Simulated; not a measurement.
# Be3ZnO: from a guess to a relaxed structure

Aim: relax a trial structure of Be3ZnO and see where it ends.

Computed with an electronic-structure code (DFT PBE, scalar-relativistic, plane waves, PAW, unless a step's input says otherwise).

### 1 The structure to begin with

Symmetry: R3m, No. 160, trigonal system. Conventional cell: a = 4.781 Å, b = 4.781 Å, c = 7.968 Å, α = 90.00°, β = 90.00°, γ = 120.00°. Be (site symmetry m) is surrounded by 1 O at 1.17 Å. Around Zn (site symmetry 3m) lie 9 Be at 2.50 to 2.52 Å and 3 O at 2.85 Å. Around O (site symmetry 3m) lie 3 Be at 1.17 Å.

Structure file:

```
CELL_PARAMETERS angstrom
2.39046 1.38013 2.65601
-2.39046 1.38013 2.65601
0.00000 -2.76026 2.65601
ATOMIC_POSITIONS crystal
Be 0.43488 0.43488 0.85948
Be 0.85948 0.43488 0.43488
Be 0.43488 0.85948 0.43488
Zn 0.99804 0.99804 0.99804
O 0.57412 0.57412 0.57412
```

Recipe of the guess: species swapped into a database cell of AgNO3 (R3m, No. 160), with Zn on the Ag sites, O on the N sites and Be on the O sites. Its size is a rough estimate.

### 2 The guess as it stands, on a coarse mesh

input.yaml reads:

```yaml
crystal:
  lattice:
    - [2.39045855, 1.38013189, 2.65600632]
    - [-2.39045855, 1.38013189, 2.65600632]
    - [0.0, -2.76026378, 2.65600632]
  atoms:
    - { symbol: Be, position: [0.434881, 0.434881, 0.85948098] }
    - { symbol: Be, position: [0.85948098, 0.434881, 0.434881] }
    - { symbol: Be, position: [0.434881, 0.85948098, 0.434881] }
    - { symbol: Zn, position: [0.99804002, 0.99804002, 0.99804002] }
    - { symbol: O, position: [0.574117, 0.574117, 0.574117] }
basis:
  ecutwfc: 420
kpoints:
  mp_grid: { grid: [6, 6, 6] }
hamiltonian:
  xc: pbe
scf:
  occupations: { method: gaussian, width: 0.1 }
  lower_state_search: "off"
output:
  forces: true
  stress: true
  eigenvalues: true
```

Command:

```
$ dft run input.yaml --threads 1 --pin off --max-ram 2560MiB --backend cpu --events-out ev --progress --plain --runs-dir out
```

The log of the run (excerpt; [...] marks lines left out):

```text
Warning: RAYON_NUM_THREADS=1 ignored (pool sized by the plan → 1); use --threads N
[...]
Pseudopotentials: kind: paw
Pseudopotential: Be, paw, valence charge 2, recommended cutoff 420 eV (normal), Be.paw
Pseudopotential: Zn, paw, valence charge 12, recommended cutoff 420 eV (normal), Zn.paw
Pseudopotential: O, paw, valence charge 6, recommended cutoff 420 eV (normal), O.paw
Functional definition: PBE
[...]
Crystal: 5 atoms, lattice volume = 52.575 Å³
Basis set: ecut = 420 eV, 999 PW (Γ), exchange–correlation on 54×54×54 points (8 copies of the dense FFT grid, shifted against one another)
Bands: 17, of which v1, the nominal top of the filled ones, is band 12 counted from 1 (11 counted from 0)
Symmetry: 6 space group operations
[...]
Fermi energy:    7.907711 eV
[...]
--- Forces (eV/Å), atoms counted from 1 ---
  atom   1  Be     0.00000000   -20.67399265     0.19129113
  atom   2  Be    17.90420284    10.33699633     0.19129113
  atom   3  Be   -17.90420284    10.33699633     0.19129113
  atom   4  Zn     0.00000000    -0.00000000     0.53365497
  atom   5  O      0.00000000     0.00000000    -1.10754994
[...]
--- Stress (GPa, compression-positive) ---
      108.364677       0.000000       0.000000
        0.000000     108.364677      -0.000000
        0.000000      -0.000000      -0.849794
  P = ⅓ Tr σ = 71.9599 GPa (719.599 kbar)
--- Band table (eV; the first three rows and the last of 32) ---
  k-point 0: bands = ["-16.9044", "-2.9556", "-2.9556", "-1.0072", "-0.3000", "0.3297", "0.3297", "0.4736", "0.4736", "0.5148", "8.3175", "8.3175", "10.8390", "10.8390", "10.8871", "12.6961", "12.6961"]
[...]
```

Wall time 3.3 s (1 thread of Intel Xeon at 2.70GHz, shared host); peak memory 0.36 GiB.

Read-out: pressure 72.0 GPa, largest force 20.67 eV/Å, gap on this mesh none (metal). A cheap, loose relaxation comes first.

### 3 Spin check on a coarse mesh

Changes to input.yaml since step 2:

```diff
@@ -10,3 +10,3 @@
     - { symbol: Zn, position: [0.99804002, 0.99804002, 0.99804002] }
-    - { symbol: O, position: [0.574117, 0.574117, 0.574117] }
+    - { symbol: O, position: [0.574117, 0.574117, 0.574117], spin: 1.0 }
 basis:
@@ -24 +24,4 @@
   eigenvalues: true
+  populations: true
+magnetization:
+  spin_polarized: true
```

Command:

```
$ dft run input.yaml --threads 1 --pin off --max-ram 2560MiB --backend cpu --events-out ev --progress --plain --runs-dir out
```

The log of the run (excerpt; [...] marks lines left out):

```text
[...]
SCF converged after 15 iterations
Magnetization: -0.0000 μB (12.0000 up, 12.0000 down)
Absolute magnetization: 0.0000 μB (∫|ρ↑−ρ↓|, with the PAW one-centre terms)
Spin contamination: 0.0000 ħ² per cell (⟨S²⟩ above its minimum at these occupations)
[...]
  k-point 0 ↑: bands = ["-16.9041", "-2.9554", "-2.9554", "-1.0069", "-0.3000", "0.3297", "0.3297", "0.4736", "0.4736", "0.5148", "8.3175", "8.3175", "10.8390", "10.8390", "10.8871", "12.6961", "12.6961", "13.4975"]
[...]
--- Löwdin populations: 5 sites ---
  site symbol       q [e]    m [muB]
     0     Be      1.1175     0.0000
     1     Be      1.1175     0.0000
     2     Be      1.1175     0.0000
     3     Zn     11.4357    -0.0000
     4      O      7.6376    -0.0000
  spilling = 0.065589 (of n_electrons = 24.000000)
```

Run time: 11 s. Hardware: 1 thread of Intel Xeon at 2.70GHz, shared host; peak memory 0.4 GiB.

Per atom:

```csv
atom,Löwdin electrons
Be1,1.12
Be2,1.12
Be3,1.12
Zn4,11.44
O5,7.64
```

The Löwdin counts miss 1.57 of the 24 electrons, which the atomic orbitals do not span, so they are no charges.

The same cell is solved with trial moments on O. The largest site moment that stays is 0.00 μB and the cell's total 0.00 μB. The workflow keeps spin only above 0.25 μB on a site, so the next run goes without spin.

### 4 Rough relaxation on the coarse mesh

Changes to input.yaml since step 3:

```diff
@@ -10,3 +10,3 @@
     - { symbol: Zn, position: [0.99804002, 0.99804002, 0.99804002] }
-    - { symbol: O, position: [0.574117, 0.574117, 0.574117], spin: 1.0 }
+    - { symbol: O, position: [0.574117, 0.574117, 0.574117] }
 basis:
@@ -24,4 +24,6 @@
   eigenvalues: true
-  populations: true
-magnetization:
-  spin_polarized: true
+relax:
+  adjacent_minimum: "off"
+  f_tol: 0.04
+  max_steps: 70
+  cell: { stress_tol: 0.4 }
```

Command:

```
$ dft run input.yaml --threads 1 --pin off --max-ram 2560MiB --backend cpu --events-out ev --progress --plain --runs-dir out
```

The log of the run:

```text
Warning: RAYON_NUM_THREADS=1 ignored (pool sized by the plan → 1); use --threads N
Engine: dft, x86_64-unknown-linux-gnu
Pseudopotentials: kind: paw
Pseudopotential: Be, paw, valence charge 2, recommended cutoff 420 eV (normal), Be.paw
Pseudopotential: Zn, paw, valence charge 12, recommended cutoff 420 eV (normal), Zn.paw
Pseudopotential: O, paw, valence charge 6, recommended cutoff 420 eV (normal), O.paw
Functional definition: PBE
  parameter kappa = 0.804
  parameter beta = 0.06672455060314922
  exchange = pbe_x(kappa = kappa, mu = beta*pi^2/3)
  correlation = pbe_c(beta = beta)
Crystal: 5 atoms, lattice volume = 52.575 Å³
Basis set: ecut = 420 eV, 999 PW (Γ), exchange–correlation on 54×54×54 points (8 copies of the dense FFT grid, shifted against one another)
Bands: 17, of which v1, the nominal top of the filled ones, is band 12 counted from 1 (11 counted from 0)
Symmetry: 6 space group operations
Space group: R3m (ITA 160), of the structure as read, at distance tolerance 3.7e-5 Å
k-points: 32 of 216 (time reversal used)
Non-local potential: Be, projectors of the file, l = 0: 2, l = 1: 2, l = 2: 1
Non-local potential: Zn, projectors of the file, l = 0: 2, l = 1: 2, l = 2: 3, l = 3: 1
Non-local potential: O, projectors of the file, l = 0: 2, l = 1: 2, l = 2: 1
PAW form: soft (Blöchl's): semilocal exchange-correlation on the pseudo side does not see the compensation charge
PAW one-centre angular grid: Be, 110 points (default); XC on 64 Gauss nodes
PAW one-centre angular grid: Zn, 590 points (default); XC on 64 Gauss nodes
PAW one-centre angular grid: O, 110 points (default); XC on 64 Gauss nodes
Initial density: superposition of atomic densities (neutral atoms: chi_scale 0, normalization atom), corrected by the library's trained network
Initial wavefunctions: pseudopotential atomic-orbital guess
Functional: x = pbe(κ = 0.804, μ = 0.2195149727645171), c = pbe(β = 0.06672455060314922)
SCF iter   1: F=—  HF=-4156.673360 eV  |F-HF|=—  |Δ(HF+E_count)|=         —  Δρ=2.70e-2  dr2=4.02e-1  ethr=1.77e-3  ⟨swp⟩=6.0  Hψ=3238  notcnv=0
preconditioner: auto → none  [insulator: Δε(μ)=0.104 eV  Ē_g=12.334 eV  σ=0.100 eV  W_gap=0.53  n_scr=14 (ndim 8)  ℏωp=25.1 eV  f_vac=0.000  D(μ)=0.93/eV (n_scr^D=6)  ε∞_Penn≈5.1]
SCF iter   2: F=—  HF=-4156.526118 eV  |F-HF|=—  |Δ(HF+E_count)|=   1.47e-1  Δρ=1.63e-2  dr2=9.21e-2  ethr=1.67e-3  ⟨swp⟩=2.0  Hψ=1327  notcnv=0  defer=17
SCF iter   3: F=—  HF=-4156.495387 eV  |F-HF|=—  |Δ(HF+E_count)|=   3.07e-2  Δρ=4.31e-3  dr2=5.82e-3  ethr=3.84e-4  ⟨swp⟩=2.0  Hψ=1211  notcnv=0  defer=17
SCF iter   4: F=—  HF=-4156.492738 eV  |F-HF|=—  |Δ(HF+E_count)|=   2.65e-3  Δρ=2.08e-3  dr2=1.68e-3  ethr=2.42e-5  ⟨swp⟩=2.2  Hψ=938  notcnv=0  defer=16
SCF iter   5: F=—  HF=-4156.491333 eV  |F-HF|=—  |Δ(HF+E_count)|=   1.41e-3  Δρ=3.24e-4  dr2=2.30e-5  ethr=6.99e-6  ⟨swp⟩=2.4  Hψ=863  notcnv=0  defer=17
SCF iter   6: F=—  HF=-4156.491363 eV  |F-HF|=—  |Δ(HF+E_count)|=   2.95e-5  Δρ=7.56e-5  dr2=2.10e-6  ethr=9.57e-8  ⟨swp⟩=2.0  Hψ=902  notcnv=0  defer=17
SCF iter   7: F=-4156.491362 eV  HF=-4156.491362 eV  |F-HF|=3.03e-8  |Δ(HF+E_count)|=   3.19e-7  Δρ=1.03e-5  dr2=4.57e-8  ethr=4.17e-10  ⟨swp⟩=6.1  Hψ=2611  notcnv=0
SCF 1 converged in 7 iterations: F = -4156.491362 eV  dr2 = 4.57e-8
relax step   1: F+E_penalty+E_count = -4156.49136223 eV  Δ(F+E_penalty+E_count) = +0.000e0 eV  max|allowed force component| = 2.067e1 eV/Å  Δτ_max = 0.0000 Å  P = +71.960 GPa  Ω = 52.575 Å³  (7 SCF iters, dr2 threshold 1.00e-7 eV, accepted)
Crystal: 5 atoms, lattice volume = 54.235 Å³
Basis set: ecut = 420 eV, 1053 PW (Γ), exchange–correlation on 54×54×54 points (8 copies of the dense FFT grid, shifted against one another)
Initial density: handed on by an earlier stage of this run
Initial wavefunctions: those handed on with the density
SCF iter   1: F=—  HF=-4163.377263 eV  |F-HF|=—  |Δ(HF+E_count)|=         —  Δρ=8.07e-2  dr2=2.83e0  ethr=3.10e-3  ⟨swp⟩=6.2  Hψ=3028  notcnv=0
preconditioner: auto → Kerker (q_TF=auto, 2.382 Å⁻¹)  [metal: Δε(μ)=0.040 eV  Ē_g=11.500 eV  σ=0.100 eV  W_gap=0.22  n_scr=14 (ndim 8)  ℏωp=24.7 eV  f_vac=0.000  D(μ)=1.61/eV (n_scr^D=14)]
SCF iter   2: F=—  HF=-4162.673372 eV  |F-HF|=—  |Δ(HF+E_count)|=   7.04e-1  Δρ=1.42e-2  dr2=6.80e-2  ethr=3.10e-3  ⟨swp⟩=2.0  Hψ=1324  notcnv=0  defer=20
SCF iter   3: F=—  HF=-4162.665401 eV  |F-HF|=—  |Δ(HF+E_count)|=   7.97e-3  Δρ=7.63e-3  dr2=2.29e-2  ethr=2.83e-4  ⟨swp⟩=1.1  Hψ=802  notcnv=0  defer=19
SCF iter   4: F=—  HF=-4162.664352 eV  |F-HF|=—  |Δ(HF+E_count)|=   1.05e-3  Δρ=5.13e-3  dr2=8.56e-3  ethr=9.55e-5  ⟨swp⟩=2.0  Hψ=944  notcnv=0  defer=19
SCF iter   5: F=—  HF=-4162.659586 eV  |F-HF|=—  |Δ(HF+E_count)|=   4.77e-3  Δρ=9.94e-4  dr2=5.94e-4  ethr=3.57e-5  ⟨swp⟩=2.0  Hψ=974  notcnv=0  defer=19
SCF iter   6: F=—  HF=-4162.659472 eV  |F-HF|=—  |Δ(HF+E_count)|=   1.14e-4  Δρ=3.04e-4  dr2=3.73e-5  ethr=2.47e-6  ⟨swp⟩=2.4  Hψ=868  notcnv=0  defer=19
SCF iter   7: F=—  HF=-4162.659474 eV  |F-HF|=—  |Δ(HF+E_count)|=   1.93e-6  Δρ=6.59e-5  dr2=1.73e-6  ethr=1.55e-7  ⟨swp⟩=2.4  Hψ=932  notcnv=0  defer=19
SCF iter   8: F=-4162.659475 eV  HF=-4162.659475 eV  |F-HF|=1.75e-8  |Δ(HF+E_count)|=   5.15e-7  Δρ=1.09e-5  dr2=6.70e-8  ethr=2.08e-9  ⟨swp⟩=7.8  Hψ=2791  notcnv=0
SCF 2 converged in 8 iterations: F = -4162.659475 eV  dr2 = 6.70e-8
relax step   2: F+E_penalty+E_count = -4162.65947488 eV  Δ(F+E_penalty+E_count) = -6.168e0 eV  max|allowed force component| = 7.503e0 eV/Å  Δτ_max = 0.1470 Å  P = +28.852 GPa  Ω = 54.235 Å³  energy of the carried Pulay correction = -2.079e-3 eV  (8 SCF iters, dr2 threshold 5.00e-7 eV, accepted)
Crystal: 5 atoms, lattice volume = 57.006 Å³
Basis set: ecut = 420 eV, 1143 PW (Γ), exchange–correlation on 54×54×54 points (8 copies of the dense FFT grid, shifted against one another)
iter 1 solved again at ethr=2.28e-3 eV; its pass at ethr=3.10e-3 eV (dr2=5.48e-1 eV) is discarded
SCF iter   1: F=—  HF=-4164.266064 eV  |F-HF|=—  |Δ(HF+E_count)|=         —  Δρ=3.37e-2  dr2=5.46e-1  ethr=2.28e-3  ⟨swp⟩=1.0  Hψ=3670  notcnv=0
preconditioner: auto → Kerker (q_TF=auto, 2.362 Å⁻¹)  [metal: Δε(μ)=0.054 eV  Ē_g=11.267 eV  σ=0.100 eV  W_gap=0.30  n_scr=14 (ndim 8)  ℏωp=24.1 eV  f_vac=0.000  D(μ)=1.31/eV (n_scr^D=6)]
SCF iter   2: F=—  HF=-4164.132913 eV  |F-HF|=—  |Δ(HF+E_count)|=   1.33e-1  Δρ=7.60e-3  dr2=1.52e-2  ethr=2.27e-3  ⟨swp⟩=2.0  Hψ=1086  notcnv=0
SCF iter   3: F=—  HF=-4164.129475 eV  |F-HF|=—  |Δ(HF+E_count)|=   3.44e-3  Δρ=4.10e-3  dr2=6.16e-3  ethr=6.33e-5  ⟨swp⟩=2.4  Hψ=1008  notcnv=0
SCF iter   4: F=—  HF=-4164.128791 eV  |F-HF|=—  |Δ(HF+E_count)|=   6.84e-4  Δρ=2.38e-3  dr2=2.00e-3  ethr=2.57e-5  ⟨swp⟩=2.0  Hψ=815  notcnv=0
SCF iter   5: F=—  HF=-4164.127766 eV  |F-HF|=—  |Δ(HF+E_count)|=   1.02e-3  Δρ=5.55e-4  dr2=1.62e-4  ethr=8.34e-6  ⟨swp⟩=2.4  Hψ=879  notcnv=0
SCF iter   6: F=—  HF=-4164.127712 eV  |F-HF|=—  |Δ(HF+E_count)|=   5.44e-5  Δρ=1.43e-4  dr2=1.03e-5  ethr=6.76e-7  ⟨swp⟩=2.1  Hψ=835  notcnv=0
SCF iter   7: F=—  HF=-4164.127713 eV  |F-HF|=—  |Δ(HF+E_count)|=   1.52e-6  Δρ=4.22e-5  dr2=1.26e-6  ethr=4.30e-8  ⟨swp⟩=2.2  Hψ=881  notcnv=0
SCF iter   8: F=-4164.127713 eV  HF=-4164.127713 eV  |F-HF|=1.31e-8  |Δ(HF+E_count)|=   3.15e-7  Δρ=8.81e-6  dr2=6.44e-8  ethr=2.08e-9  ⟨swp⟩=7.5  Hψ=2868  notcnv=0
SCF 3 converged in 8 iterations: F = -4164.127713 eV  dr2 = 6.44e-8
relax step   3: F+E_penalty+E_count = -4164.12771346 eV  Δ(F+E_penalty+E_count) = -1.468e0 eV  max|allowed force component| = 3.060e0 eV/Å  Δτ_max = 0.0656 Å  P = +9.468 GPa  Ω = 57.006 Å³  energy of the carried Pulay correction = -5.412e-3 eV  (8 SCF iters, dr2 threshold 5.00e-7 eV, accepted)
[... 11 lines left out ...]
relax step   4: F+E_penalty+E_count = -4164.48223692 eV  Δ(F+E_penalty+E_count) = -3.545e-1 eV  max|allowed force component| = 1.554e0 eV/Å  Δτ_max = 0.1179 Å  P = +2.667 GPa  Ω = 58.350 Å³  energy of the carried Pulay correction = -6.968e-3 eV  (6 SCF iters, dr2 threshold 5.00e-7 eV, accepted)
[... 12 lines left out ...]
relax step   5: F+E_penalty+E_count = -4164.59717444 eV  Δ(F+E_penalty+E_count) = -1.149e-1 eV  max|allowed force component| = 5.375e-1 eV/Å  Δτ_max = 0.1956 Å  P = -2.471 GPa  Ω = 57.533 Å³  energy of the carried Pulay correction = -6.027e-3 eV  (8 SCF iters, dr2 threshold 5.00e-7 eV, accepted)
[... 12 lines left out ...]
relax step   6: F+E_penalty+E_count = -4164.65737322 eV  Δ(F+E_penalty+E_count) = -6.020e-2 eV  max|allowed force component| = 2.286e-1 eV/Å  Δτ_max = 0.0697 Å  P = -0.017 GPa  Ω = 55.793 Å³  energy of the carried Pulay correction = -3.974e-3 eV  (7 SCF iters, dr2 threshold 5.00e-7 eV, accepted)
[... 12 lines left out ...]
relax step   7: F+E_penalty+E_count = -4164.66977845 eV  Δ(F+E_penalty+E_count) = -1.241e-2 eV  max|allowed force component| = 1.363e-1 eV/Å  Δτ_max = 0.0332 Å  P = +0.432 GPa  Ω = 54.958 Å³  energy of the carried Pulay correction = -2.965e-3 eV  (6 SCF iters, dr2 threshold 5.00e-7 eV, accepted)
[... 11 lines left out ...]
relax step   8: F+E_penalty+E_count = -4164.67541232 eV  Δ(F+E_penalty+E_count) = -5.634e-3 eV  max|allowed force component| = 3.131e-2 eV/Å  Δτ_max = 0.0261 Å  P = +0.406 GPa  Ω = 54.862 Å³  energy of the carried Pulay correction = -2.849e-3 eV  (6 SCF iters, dr2 threshold 5.00e-7 eV, accepted)
[... 9 lines left out ...]
relax step   9: F+E_penalty+E_count = -4164.67643051 eV  Δ(F+E_penalty+E_count) = -1.018e-3 eV  max|allowed force component| = 1.420e-2 eV/Å  Δτ_max = 0.0198 Å  P = +0.040 GPa  Ω = 55.334 Å³  energy of the carried Pulay correction = -3.422e-3 eV  (5 SCF iters, dr2 threshold 5.00e-7 eV, accepted)
Initial wavefunctions: pseudopotential atomic-orbital guess (no wavefunctions were taken with the density)
iter 1 solved again at ethr=2.17e-7 eV; its pass at ethr=3.10e-3 eV (dr2=5.20e-5 eV) is discarded
SCF iter   1: F=—  HF=-4164.683946 eV  |F-HF|=—  |Δ(HF+E_count)|=         —  Δρ=7.35e-4  dr2=2.24e-5  ethr=2.17e-7  ⟨swp⟩=2.9  Hψ=4262  notcnv=0
preconditioner: auto → Kerker (q_TF=auto, 2.374 Å⁻¹)  [metal: Δε(μ)=0.055 eV  Ē_g=11.204 eV  σ=0.100 eV  W_gap=0.30  n_scr=12 (ndim 8)  ℏωp=24.5 eV  f_vac=0.000  D(μ)=1.54/eV (n_scr^D=12)]
SCF iter   2: F=—  HF=-4164.684492 eV  |F-HF|=—  |Δ(HF+E_count)|=   5.46e-4  Δρ=3.72e-4  dr2=7.50e-6  ethr=9.32e-8  ⟨swp⟩=2.0  Hψ=877  notcnv=0
SCF iter   3: F=—  HF=-4164.684670 eV  |F-HF|=—  |Δ(HF+E_count)|=   1.78e-4  Δρ=1.31e-4  dr2=8.47e-7  ethr=3.13e-8  ⟨swp⟩=2.8  Hψ=963  notcnv=0
SCF iter   4: F=—  HF=-4164.684693 eV  |F-HF|=—  |Δ(HF+E_count)|=   2.27e-5  Δρ=2.60e-5  dr2=2.35e-7  ethr=3.53e-9  ⟨swp⟩=2.0  Hψ=911  notcnv=0
SCF iter   5: F=—  HF=-4164.684693 eV  |F-HF|=—  |Δ(HF+E_count)|=   1.65e-7  Δρ=7.66e-6  dr2=2.37e-8  ethr=9.79e-10  ⟨swp⟩=2.1  Hψ=807  notcnv=0
SCF iter   6: F=-4164.684693 eV  HF=-4164.684693 eV  |F-HF|=8.69e-10  |Δ(HF+E_count)|=   6.58e-8  Δρ=2.12e-6  dr2=2.22e-9  ethr=1.33e-11  ⟨swp⟩=3.0  Hψ=2121  notcnv=0
SCF 10 converged in 6 iterations: F = -4164.684693 eV  dr2 = 2.22e-9
relax step  10: F+E_penalty+E_count = -4164.68469295 eV  Δ(F+E_penalty+E_count) = -8.262e-3 eV  max|allowed force component| = 1.315e-2 eV/Å  Δτ_max = 0.0000 Å  P = +0.311 GPa  Ω = 55.334 Å³  stress off target by 3.61e-1 GPa  SCF on the basis re-selected at this cell (its energy is not comparable with the rows above)  (6 SCF iters)
basis re-selected at this cell: Δ(F+E_penalty+E_count) = -8.262e-3 eV, ΔP = +0.270 GPa vs the last step (what re-selecting the basis moved, of the pressure what is left beyond the Pulay correction that the steps carried, after the strain that the cell walked since its last selection, with what the two solves' SCF thresholds leave and, on support functions, any second-order correction that the steps lacked; it is no measure of the basis error at this ecutwfc). This SCF's stress stands 3.61e-1 GPa from its target on what of the cell is left free (relax.cell.stress_tol is 4.00e-1 GPa) and its largest allowed force component is 1.31e-2 eV/Å (relax.f_tol is 4.00e-2 eV/Å): within both
SCF converged after 6 iterations
Free energy (F): -4164.684693 eV
Harris-Foulkes:  -4164.684693 eV  (|F-HF|=8.69e-10)
Internal energy: -4164.677008 eV  (E = F + TS)
E sigma→0 (E₀):  -4164.680851 eV
Entropy (-TS):   -0.007685 eV (-1.537 meV/atom)
Fermi energy:    6.977585 eV
--- Per-component energies (eV) ---
  E_band       = -1.204406
  E_kinetic    = 365.037688
  E_local      = -2322.322304  (includes V_loc(G=0)·N_el)
  E_nonlocal   = 670.780772
  E_hartree    = 959.980523
  E_xc         = -268.609925
  E_vxc        = -206.234394  (∫ρ·V_xc dr)
  E_paw        = -2159.777571  (= ΣΔE_a)
  E_vpaw       = -428.431445  (= ΣTr[D̂ρ^β])
  E_aug_tail   = 0.002158  (compensation charges beyond the density's cutoff)
  E_ewald      = -1409.768349
  E_smearing   = -0.007685  (= −TS)
  E_closure    = -0.000000  (closes the sum)
  Σ components = -4164.684693   (vs F -4164.684693, Δ=0.00e0)
--- Forces (eV/Å), atoms counted from 1 ---
  atom   1  Be    -0.00000000    -0.00098152     0.00592410
  atom   2  Be     0.00085002     0.00049076     0.00592410
  atom   3  Be    -0.00085002     0.00049076     0.00592410
  atom   4  Zn     0.00000000    -0.00000000    -0.00462253
  atom   5  O     -0.00000000     0.00000000    -0.01314831
  max |Σ_I F_I| component: 1.45e-6 eV/Å
--- Stress (GPa, compression-positive) ---
        0.361283       0.000000       0.000000
        0.000000       0.361283       0.000000
        0.000000      -0.000000       0.209749
  P = ⅓ Tr σ = 0.3108 GPa (3.108 kbar)
--- Band table (eV; the first three rows and the last of 32) ---
  k-point 0: bands = ["-13.3994", "-0.7950", "-0.3624", "-0.3624", "-0.2088", "-0.2088", "-0.1040", "0.4284", "0.4284", "2.3753", "6.9236", "6.9236", "8.7306", "10.9226", "10.9226", "11.3214", "12.9840"]
  k-point 1: bands = ["-13.3841", "-1.0310", "-0.3530", "-0.2411", "-0.2331", "-0.2071", "-0.0713", "0.4592", "0.5994", "2.3441", "6.0914", "7.1123", "8.8931", "10.5206", "10.5474", "12.8367", "13.0488"]
  k-point 2: bands = ["-13.3534", "-1.3590", "-0.3494", "-0.2875", "-0.2593", "-0.1220", "-0.0144", "0.5144", "1.1775", "2.3713", "4.4431", "7.5997", "9.3959", "9.8837", "10.7443", "12.1196", "13.3709"]
  k-point 31: bands = ["-13.2482", "-0.7506", "-0.7506", "-0.4563", "-0.0338", "-0.0338", "0.4476", "0.4476", "0.5696", "3.6063", "4.4334", "5.1003", "5.1003", "8.8132", "11.6085", "11.6085", "15.9561"]
--- Relaxed structure (9 steps of the walk, 9 accepted, 1 SCFs on fresh bases) ---
  F+E_penalty+E_count = -4164.68469295 eV   max|allowed force component| = 1.315e-2 eV/Å   (the final SCF, on the basis selected at the relaxed cell)
  cell:  # Å, volume = 55.3344 Å³
    - [2.495361903834526, 1.4406978669044008, 2.5652983482115586]
    - [-2.495361903834526, 1.4406978669044008, 2.5652983482115586]
    - [-6.541473096081791e-33, -2.8813957338088017, 2.5652983482115586]
  atoms:
    - { symbol: Be, position: [0.3993343581224445, 0.3993343581224445, 0.9363936735341448] }
    - { symbol: Be, position: [0.9363936735341449, 0.3993343581224445, 0.39933435812244444] }
    - { symbol: Be, position: [0.3993343581224445, 0.9363936735341449, 0.39933435812244444] }
    - { symbol: Zn, position: [0.9768507784147412, 0.9768507784147412, 0.9768507784147412] }
    - { symbol: O, position: [0.589486831806225, 0.589486831806225, 0.589486831806225] }
```

Wall time 38 s (1 thread of Intel Xeon at 2.70GHz, shared host); peak memory 0.38 GiB.

The steps of the relaxation:

```csv
step,energy from step 1 (eV/cell),largest force component (eV/Å),pressure (GPa),volume (Å³)
1,0.0000,20.6740,71.96,52.58
2,-6.1681,7.5027,28.85,54.23
3,-7.6364,3.0603,9.47,57.01
4,-7.9909,1.5541,2.67,58.35
5,-8.1058,0.5375,-2.47,57.53
6,-8.1660,0.2286,-0.02,55.79
7,-8.1784,0.1363,0.43,54.96
8,-8.1840,0.0313,0.41,54.86
9,-8.1851,0.0142,0.04,55.33
10,-8.1933,0.0131,0.31,55.33
```

Step 1 is the start. Step 10 repeats the geometry before it on a plane-wave basis chosen anew for that cell, so its energy need not be comparable with the rows above.

Lengths and angles in the start's conventional setting:

|  | before | after | change |
| --- | --- | --- | --- |
| a (Å) | 4.781 | 4.991 | +4.4 % |
| b (Å) | 4.781 | 4.991 | +4.4 % |
| c (Å) | 7.968 | 7.696 | -3.4 % |
| volume (Å³/atom) | 10.52 | 11.07 | +5.2 % |
| shortest distance (Å) | 1.172 | 1.550 | +32.2 % |
| space group (0.01 Å) | R3m | R3m | same |

Forces and stress were held to the start's 6 operations: a distortion of lower symmetry was not tested.

[end of part 1 of 2]
